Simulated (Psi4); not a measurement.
# UB2PLYP/def2-TZVPD (core potential, density fitting for correlation, sweep point 8) run of CH2I (SMILES [CH2]I)

Aim: the vertical ionisation energy of CH2I at UB2PLYP/def2-TZVPD (core potential, density fitting for correlation, sweep point 8), from 2 runs. 

The calculation is run with Psi4 1.11.

4 further runs of the same task are left out: 2 that didn't finish, 2 set aside as unsound or not needed.

**1. Starting point**

CH2I: 4 atoms, total charge 0, spin state doublet. SMILES: `[CH2]I`. The coordinates come from a PBE0-D4/def2-TZVP relaxation.

Bond lengths: C1–I2 2.029 Å, C1–H3 1.079 Å, C1–H4 1.079 Å. Angles: I2–C1–H3 118.4°, I2–C1–H4 118.4°, H3–C1–H4 123.2°.

**2. A single-point energy at UB2PLYP/def2-TZVPD (core potential, density fitting for correlation, sweep point 8)**

The input, calc.py:

```python
import psi4

psi4.set_memory('1600 MB')
psi4.set_num_threads(1)
psi4.core.set_output_file('run.log', False)

geom = psi4.geometry("""
0 2
C     -0.070900    -0.169000    -0.184000
I      0.615100     1.076500     1.262900
H     -0.769400     0.220900    -0.907400
H      0.280600    -1.188700    -0.191800
symmetry c1
""")

options = {'basis': 'def2-TZVPD', 'reference': 'uks', 'puream': True, 'scf_type': 'pk', 'dft_radial_points': 99, 'dft_spherical_points': 590, 'num_frozen_docc': 5, 'maxiter': 150}
psi4.set_options(options)

e, wfn = psi4.energy("B2PLYP", return_wfn=True)
print('E =', round(e, 9))
```

Command:

```
python calc.py
```

run.log (excerpt; [...] marks lines left out):

```text
[...]
    !!!  WARNING: ECP capability is in beta. Please check occupations closely.  !!!
[...]
  Running in c1 symmetry.
[...]
  Nuclear repulsion =   55.047765745388432
[...]
  Multiplicity = 2
[...]
  Nalpha       = 17
  Nbeta        = 16
[...]
    Number of basis functions: 114
[...]
   @UKS iter   1:  -336.19662730676879   -2.31325e+00   7.71918e-03 ADIIS/DIIS
[...]
   @UKS iter  10:  -336.55370773035713   -4.10895e-08   3.93099e-07 DIIS
[...]
   @S^2 Observed:                7.609505783E-01
[...]
    Orbital Energies [Eh]
    ---------------------
    Alpha Occupied:
       1A    -10.671199     2A     -7.223002     3A     -5.175734
       4A     -5.167601     5A     -5.165676     6A     -2.079006
       7A     -2.075461     8A     -2.073851     9A     -2.065702
      10A     -2.065645    11A     -0.866266    12A     -0.723888
      13A     -0.532745    14A     -0.437636    15A     -0.383465
      16A     -0.313907    17A     -0.267662
    Alpha Virtual:
      18A      0.003557    19A      0.038975    20A      0.039648
      21A      0.041858    22A      0.066546    23A      0.094208
      24A      0.109939    25A      0.111992    26A      0.118236
[...]
  @UKS Final Energy:  -336.55370773035713
   => Energetics <=
    Nuclear Repulsion Energy =             55.0477657453884319
    One-Electron Energy =                -679.4191870183050241
    Two-Electron Energy =                 301.4375712686174893
    DFT Exchange-Correlation Energy =     -13.6198577260580755
    Empirical Dispersion Energy =           0.0000000000000000
    VV10 Nonlocal Energy =                  0.0000000000000000
    Total Energy =                       -336.5537077303571323
[...]
 Multipole Moments:
 ------------------------------------------------------------------------------------
     Multipole            Electronic (a.u.)      Nuclear  (a.u.)        Total (a.u.)
 ------------------------------------------------------------------------------------
 L = 1.  Multiply by 2.5417464519 to convert [e a0] to [Debye]
 Dipole X            :          6.4969083           -6.6170130           -0.1201046
 Dipole Y            :         11.7955847          -12.0135267           -0.2179420
 Dipole Z            :         13.7024431          -13.9555043           -0.2530612
 Magnitude           :                                                    0.3549138
[...]
```

On the terminal:

```text
E = -336.756726633
```

It took 20 s on 1 thread of Intel Xeon Platinum 8375C at 2.90GHz (Ice Lake), shared host; peak memory 0.66 GiB.

**3. The singlet cation at the same level**

The input, job.py:

```python
import psi4

psi4.set_memory(1600000000)
psi4.set_num_threads(1)
psi4.set_output_file('psi4.out', False)

m = psi4.geometry("""
1 1
C     -0.070900    -0.169000    -0.184000
I      0.615100     1.076500     1.262900
H     -0.769400     0.220900    -0.907400
H      0.280600    -1.188700    -0.191800
symmetry c1
""")

options = {'basis': 'def2-TZVPD', 'puream': True, 'scf_type': 'pk', 'dft_radial_points': 99, 'dft_spherical_points': 590, 'num_frozen_docc': 5}
psi4.set_options(options)

e_tot, wfn = psi4.energy('B2PLYP', return_wfn=True)
print('E =', round(e_tot, 9))
```

Command:

```
python job.py
```

psi4.out (excerpt; [...] marks lines left out):

```text
[...]
    !!!  WARNING: ECP capability is in beta. Please check occupations closely.  !!!
[...]
  Running in c1 symmetry.
[...]
  Nuclear repulsion =   55.047765745388432
[...]
  Multiplicity = 1
[...]
  Nalpha       = 16
  Nbeta        = 16
[...]
    Number of basis functions: 114
[...]
   @RKS iter   1:  -335.96673870233553   -2.08336e+00   7.04762e-03 DIIS/ADIIS
[...]
   @RKS iter   9:  -336.24466144563121   -6.00198e-08   2.68754e-07 DIIS
[...]
    Orbital Energies [Eh]
    ---------------------
    Doubly Occupied:
       1A    -11.001206     2A     -7.497003     3A     -5.449421
       4A     -5.444743     5A     -5.436004     6A     -2.353793
       7A     -2.351875     8A     -2.343987     9A     -2.339284
      10A     -2.337808    11A     -1.126508    12A     -0.980452
      13A     -0.808776    14A     -0.704392    15A     -0.593433
      16A     -0.559265
[...]
  @RKS Final Energy:  -336.24466144563121
   => Energetics <=
    Nuclear Repulsion Energy =             55.0477657453884319
    One-Electron Energy =                -670.4030774164923514
    Two-Electron Energy =                 292.5753312204611802
    DFT Exchange-Correlation Energy =     -13.4646809949884911
    Empirical Dispersion Energy =           0.0000000000000000
    VV10 Nonlocal Energy =                  0.0000000000000000
    Total Energy =                       -336.2446614456312091
[...]
 Multipole Moments:
 ------------------------------------------------------------------------------------
     Multipole            Electronic (a.u.)      Nuclear  (a.u.)        Total (a.u.)
 ------------------------------------------------------------------------------------
 L = 1.  Multiply by 2.5417464519 to convert [e a0] to [Debye]
 Dipole X            :          6.0553941           -6.6170130           -0.5616189
 Dipole Y            :         10.9938803          -12.0135267           -1.0196464
 Dipole Z            :         12.7710997          -13.9555043           -1.1844046
 Magnitude           :                                                    1.6606953
[...]
```

The script printed:

```text
E = -336.451531189
```

It took 13 s on 1 thread of Intel Xeon Platinum 8375C at 2.90GHz (Ice Lake), shared host; peak memory 0.65 GiB.

**4. What came out**

At UB2PLYP/def2-TZVPD (core potential, density fitting for correlation, sweep point 8), 5 core orbitals frozen:

| quantity | value |
| --- | --- |
| doublet CH2I: total energy | -336.75673 Eh |
| doublet CH2I: HOMO energy (SCF part's orbitals) (highest over α and β) | -7.28 eV |
| doublet CH2I: LUMO energy (SCF part's orbitals) (lowest over α and β) | -0.58 eV |
| doublet CH2I: ⟨S²⟩ | 0.761 |
| singlet cation: total energy | -336.45153 Eh |
| singlet cation: HOMO energy (SCF part's orbitals) | -15.22 eV |
| singlet cation: LUMO energy (SCF part's orbitals) | -9.20 eV |
| singlet cation: HOMO–LUMO gap (SCF part's orbitals) | 6.02 eV |
| vertical ionisation energy (to the singlet cation) | 8.305 eV |

The vertical ionisation energy comes to 8.30 eV (801 kJ/mol). Only the singlet of the ionised species was computed; a triplet could lie lower.
